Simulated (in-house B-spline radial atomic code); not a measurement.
# Cf⁵⁸⁺: excited configurations

Wanted: excitation energies of Cf⁵⁸⁺ as differences of total energies (ΔSCF).

The numbers are computed with in-house B-spline radial atomic code version 1 (Dirac-Hartree-Fock, average of configuration, Fermi nucleus, basis-set limit), except any that are marked as measured or tabulated.

## (1) Starting point

| Property | Result |
| --- | --- |
| element | californium (Z = 98) |
| charge | +58 |
| electrons | 40 |
| configuration | [Kr] 4d4 |
| Hamiltonian | Dirac-Coulomb |
| nucleus | Fermi, rms radius 5.843 fm |

Outer shells as boxes (Hund's rule):

[Kr] 4d4
```
[Kr] core
4d [↑ ][↑ ][↑ ][↑ ][  ]
```

The boxes draw the filling by Hund's rule, which heavy ions in jj coupling don't follow; these runs average over all states of the configuration.

Settings of the run:

```ini
Z = 98
electrons = 40.0
configuration = [Kr] 4d4
hamiltonian = dirac
method = hf
spin_polarised = False
nucleus = fermi
rms_radius = 5.843482606682491
mass_number = 251
atomic_mass = 251.079587171
speed_of_light = 137.035999084
```

The reference is known from an earlier run: -30416.581501 hartree in all. Up to eight levels, counted from the top:

```
orbital  occupation  energy (eV)  <r> (bohr)
  3p3/2           4     -8309.84      0.1421
  3d3/2           4     -7700.44      0.1222
  3d5/2           6     -7450.36      0.1275
  4s1/2           2     -4631.07      0.2677
  4p1/2           2     -4440.54      0.2628
  4p3/2           4     -4018.14      0.2902
  4d3/2         1.6     -3751.62      0.2771
  4d5/2         2.4     -3669.10      0.2846
```

## (2) Run with [Ar] 3d9 4s2 4p6 4d4 7s1

The settings differ from step 1 so:

```diff
@@ -2,3 +2,3 @@
 electrons = 40.0
-configuration = [Kr] 4d4
+configuration = [Ar] 3d9 4s2 4p6 4d4 7s1
 hamiltonian = dirac
```

The program writes no log. Results of the run, from its result record (rounded, main fields):

```text
{
  "status": "converged",
  "iterations": 8,
  "energy [hartree]": {"total": -30184.1523952, "kinetic": 39027.6108092, "nuclear": -74281.0369333, "coulomb": 5444.52219828, "exact_exchange": -375.248469366},
  "breit [hartree]": {"gaunt": 50.7912, "retardation": -5.190887, "frequency_dependence": -1.374592},
  "qed [hartree]": {"self_energy": 44.91519, "uehling": -12.40469, "wichmann_kroll": 0.7065857},
  "recoil [hartree]": 0.03859863,
  "total_with_corrections [hartree]": -30106.6709984,
  "orbitals [hartree, bohr; first row names the columns]": [
    ["name", "occ", "eps", "<r>"],
    ["1s1/2", 2.0, -5123.9704, 0.012401],
    ["2s1/2", 2.0, -1090.1817, 0.051089],
    ["2p1/2", 2.0, -1057.1636, 0.041017],
    ["2p3/2", 4.0, -863.12002, 0.052011],
    ["3s1/2", 2.0, -372.06935, 0.13157],
    ["3p1/2", 2.0, -357.41414, 0.12304],
    ["3p3/2", 4.0, -309.89975, 0.14147],
    ["3d3/2", 3.6, -288.18073, 0.12146],
    ["3d5/2", 5.4, -278.88599, 0.1268],
    ["4s1/2", 2.0, -172.91684, 0.26584],
    ["4p1/2", 2.0, -165.96837, 0.26078],
    ["4p3/2", 4.0, -150.16573, 0.28791],
    ["4d3/2", 1.6, -140.51482, 0.27447],
    ["4d5/2", 2.4, -137.41062, 0.28183],
    ["7s1/2", 1.0, -44.72372, 0.99131]
  ],
  "sum_r [bohr^k]": {"-1": 758.2166, "1": 6.925865, "2": 2.497657},
  "energy_minus_base [hartree]": 232.429106,
  "energy_minus_base_with_corrections [hartree]": 232.120591
}
```

It took 1.5 s on 1 thread, shared host.

energy_minus_base is the energy less that of the reference run.

## (3) Run with [Kr] 4d3 8f1

The settings differ from step 2 so:

```diff
@@ -2,3 +2,3 @@
 electrons = 40.0
-configuration = [Ar] 3d9 4s2 4p6 4d4 7s1
+configuration = [Kr] 4d3 8f1
 hamiltonian = dirac
```

Results of the run:

```text
{
  "status": "converged",
  "iterations": 8,
  "energy [hartree]": {"total": -30309.2480329, "kinetic": 39142.2411342, "nuclear": -74595.2987468, "coulomb": 5527.76295183, "exact_exchange": -383.953372194},
  "breit [hartree]": {"gaunt": 51.06041, "retardation": -5.217774, "frequency_dependence": -1.375092},
  "qed [hartree]": {"self_energy": 44.86776, "uehling": -12.39103, "wichmann_kroll": 0.7058424},
  "recoil [hartree]": 0.03857363,
  "total_with_corrections [hartree]": -30231.5593385,
  "orbitals [hartree, bohr; first row names the columns]": [
    ["name", "occ", "eps", "<r>"],
    ["1s1/2", 2.0, -5120.5733, 0.012401],
    ["2s1/2", 2.0, -1086.833, 0.051104],
    ["2p1/2", 2.0, -1053.787, 0.041029],
    ["2p3/2", 4.0, -859.81997, 0.052038],
    ["3s1/2", 2.0, -370.10262, 0.13189],
    ["3p1/2", 2.0, -355.38164, 0.12337],
    ["3p3/2", 4.0, -308.15454, 0.1419],
    ["3d3/2", 4.0, -285.84163, 0.12201],
    ["3d5/2", 6.0, -276.62561, 0.12739],
    ["4s1/2", 2.0, -172.31284, 0.26687],
    ["4p1/2", 2.0, -165.29681, 0.2619],
    ["4p3/2", 4.0, -149.65377, 0.28914],
    ["4d3/2", 1.2, -140.02329, 0.27585],
    ["4d5/2", 1.8, -136.96049, 0.28321],
    ["8f5/2", 0.42857, -28.732111, 1.4379],
    ["8f7/2", 0.57143, -28.630489, 1.4436]
  ],
  "sum_r [bohr^k]": {"-1": 761.4231, "1": 7.24379, "2": 3.68272},
  "energy_minus_base [hartree]": 107.333468,
  "energy_minus_base_with_corrections [hartree]": 107.23225
}
```

It took 2 s on 1 thread, shared host.

## (4) Configuration [Ar] 3d9 4s2 4p6 4d4 8s1

The settings differ from step 3 so:

```diff
@@ -2,3 +2,3 @@
 electrons = 40.0
-configuration = [Kr] 4d3 8f1
+configuration = [Ar] 3d9 4s2 4p6 4d4 8s1
 hamiltonian = dirac
```

Results of the run:

```text
{
  "status": "converged",
  "iterations": 8,
  "energy [hartree]": {"total": -30172.6362806, "kinetic": 39013.3049106, "nuclear": -74243.4217006, "coulomb": 5432.63445171, "exact_exchange": -375.153942238},
  "breit [hartree]": {"gaunt": 50.77966, "retardation": -5.189203, "frequency_dependence": -1.374816},
  "qed [hartree]": {"self_energy": 44.90466, "uehling": -12.40168, "wichmann_kroll": 0.7064262},
  "recoil [hartree]": 0.03857899,
  "total_with_corrections [hartree]": -30095.1726547,
  "orbitals [hartree, bohr; first row names the columns]": [
    ["name", "occ", "eps", "<r>"],
    ["1s1/2", 2.0, -5124.3176, 0.012401],
    ["2s1/2", 2.0, -1090.5053, 0.051089],
    ["2p1/2", 2.0, -1057.4945, 0.041017],
    ["2p3/2", 4.0, -863.44616, 0.05201],
    ["3s1/2", 2.0, -372.37076, 0.13157],
    ["3p1/2", 2.0, -357.72081, 0.12303],
    ["3p3/2", 4.0, -310.20223, 0.14146],
    ["3d3/2", 3.6, -288.48807, 0.12146],
    ["3d5/2", 5.4, -279.19209, 0.12679],
    ["4s1/2", 2.0, -173.19031, 0.26582],
    ["4p1/2", 2.0, -166.24664, 0.26075],
    ["4p3/2", 4.0, -150.43896, 0.28787],
    ["4d3/2", 1.6, -140.79159, 0.27442],
    ["4d5/2", 2.4, -137.686, 0.28178],
    ["8s1/2", 1.0, -33.207333, 1.334]
  ],
  "sum_r [bohr^k]": {"-1": 757.8328, "1": 7.267993, "2": 3.384515},
  "energy_minus_base [hartree]": 243.945221,
  "energy_minus_base_with_corrections [hartree]": 243.618934
}
```

Wall time 2.9 s (1 thread, shared host).

## (5) Configuration [Ar] 3d10 4s2 4p5 4d4 8p1

The settings differ from step 4 so:

```diff
@@ -2,3 +2,3 @@
 electrons = 40.0
-configuration = [Ar] 3d9 4s2 4p6 4d4 8s1
+configuration = [Ar] 3d10 4s2 4p5 4d4 8p1
 hamiltonian = dirac
```

Results of the run:

```text
{
  "status": "converged",
  "iterations": 8,
  "energy [hartree]": {"total": -30295.3495367, "kinetic": 39110.0047176, "nuclear": -74549.4608498, "coulomb": 5525.31166129, "exact_exchange": -381.205065824},
  "breit [hartree]": {"gaunt": 50.94237, "retardation": -5.203312, "frequency_dependence": -1.364867},
  "qed [hartree]": {"self_energy": 44.83647, "uehling": -12.38681, "wichmann_kroll": 0.7055337},
  "recoil [hartree]": 0.03855662,
  "total_with_corrections [hartree]": -30217.7816,
  "orbitals [hartree, bohr; first row names the columns]": [
    ["name", "occ", "eps", "<r>"],
    ["1s1/2", 2.0, -5120.886, 0.0124],
    ["2s1/2", 2.0, -1086.8331, 0.051102],
    ["2p1/2", 2.0, -1053.8174, 0.041029],
    ["2p3/2", 4.0, -859.80886, 0.05204],
    ["3s1/2", 2.0, -370.0656, 0.1319],
    ["3p1/2", 2.0, -355.32257, 0.12348],
    ["3p3/2", 4.0, -308.10573, 0.14207],
    ["3d3/2", 4.0, -285.8294, 0.12201],
    ["3d5/2", 6.0, -276.61602, 0.1274],
    ["4s1/2", 2.0, -172.11675, 0.26686],
    ["4p1/2", 1.6667, -165.34661, 0.26178],
    ["4p3/2", 3.3333, -149.71859, 0.28893],
    ["4d3/2", 1.6, -139.90699, 0.27589],
    ["4d5/2", 2.4, -136.84709, 0.28322],
    ["8p1/2", 0.33333, -32.483634, 1.3473],
    ["8p3/2", 0.66667, -31.104194, 1.4078]
  ],
  "sum_r [bohr^k]": {"-1": 760.9553, "1": 7.190654, "2": 3.493179},
  "energy_minus_base [hartree]": 121.231965,
  "energy_minus_base_with_corrections [hartree]": 121.009989
}
```

Run time: 3.2 s. Hardware: 1 thread, shared host.

## (6) [Ar] 3d9 4s2 4p6 4d4 5s1

The settings differ from step 5 so:

```diff
@@ -2,3 +2,3 @@
 electrons = 40.0
-configuration = [Ar] 3d10 4s2 4p5 4d4 8p1
+configuration = [Ar] 3d9 4s2 4p6 4d4 5s1
 hamiltonian = dirac
```

Results of the run:

```text
{
  "status": "converged",
  "iterations": 8,
  "energy [hartree]": {"total": -30236.852904, "kinetic": 39097.246531, "nuclear": -74450.9406577, "coulomb": 5492.90239359, "exact_exchange": -376.06117083},
  "breit [hartree]": {"gaunt": 50.86507, "retardation": -5.201234, "frequency_dependence": -1.373162},
  "qed [hartree]": {"self_energy": 44.98056, "uehling": -12.42343, "wichmann_kroll": 0.7075775},
  "recoil [hartree]": 0.03863896,
  "total_with_corrections [hartree]": -30159.2588787,
  "orbitals [hartree, bohr; first row names the columns]": [
    ["name", "occ", "eps", "<r>"],
    ["1s1/2", 2.0, -5122.4645, 0.012401],
    ["2s1/2", 2.0, -1088.8222, 0.05109],
    ["2p1/2", 2.0, -1055.7584, 0.04102],
    ["2p3/2", 4.0, -861.74366, 0.052015],
    ["3s1/2", 2.0, -370.85272, 0.13159],
    ["3p1/2", 2.0, -356.16046, 0.12307],
    ["3p3/2", 4.0, -308.67272, 0.14151],
    ["3d3/2", 3.6, -286.92169, 0.1215],
    ["3d5/2", 5.4, -277.63475, 0.12684],
    ["4s1/2", 2.0, -171.90898, 0.26603],
    ["4p1/2", 2.0, -164.91018, 0.26102],
    ["4p3/2", 4.0, -149.14557, 0.28832],
    ["4d3/2", 1.6, -139.46426, 0.27487],
    ["4d5/2", 2.4, -136.37055, 0.28227],
    ["5s1/2", 1.0, -97.431267, 0.45725]
  ],
  "sum_r [bohr^k]": {"-1": 759.9508, "1": 6.396666, "2": 1.638944},
  "energy_minus_base [hartree]": 179.728597,
  "energy_minus_base_with_corrections [hartree]": 179.53271
}
```

It took 1.4 s on 1 thread, shared host.

## (7) The excitation energies

| net move | configuration | energy above the reference (eV) | with Breit, QED, recoil (eV) | largest <r> (bohr) |
| --- | --- | --- | --- | --- |
| 4d → 8f | [Kr] 4d3 8f1 | 2920.69 | 2917.94 | 1.44 |
| 4p → 8p | [Ar] 3d10 4s2 4p5 4d4 8p1 | 3298.89 | 3292.85 | 1.41 |
| 3d → 5s | [Ar] 3d9 4s2 4p6 4d4 5s1 | 4890.66 | 4885.33 | 0.457 |
| 3d → 7s | [Ar] 3d9 4s2 4p6 4d4 7s1 | 6324.72 | 6316.32 | 0.991 |
| 3d → 8s | [Ar] 3d9 4s2 4p6 4d4 8s1 | 6638.09 | 6629.21 | 1.33 |

Quantum defects of the promoted electron, δ = n − ζ/√(−2ε) with ζ = 59 and ε its orbital energy in hartree:

| promotion | δ |
| --- | --- |
| 4d → 8f | 0.209 |
| 4p → 8p | 0.574 |
| 3d → 5s | 0.773 |
| 3d → 7s | 0.762 |
| 3d → 8s | 0.760 |

What this shows: The energies run from 2920.69 eV (4d → 8f) to 6638.09 eV (3d → 8s). 3 of them lie more than 2 % above the ionisation threshold that Koopmans' theorem gives (3669.10 eV), where such states can decay by emitting an electron. Of those tabulated, the defect is largest for 5s (0.77) and least for 8f (0.21); at this charge much of the defect is relativistic. Two partly filled shells share a symmetry and can mix in the average, which may lower the energy, for: 4p → 8p; 3d → 5s; 3d → 7s; 3d → 8s. These are averages over configurations, without correlation, not spectroscopic levels.
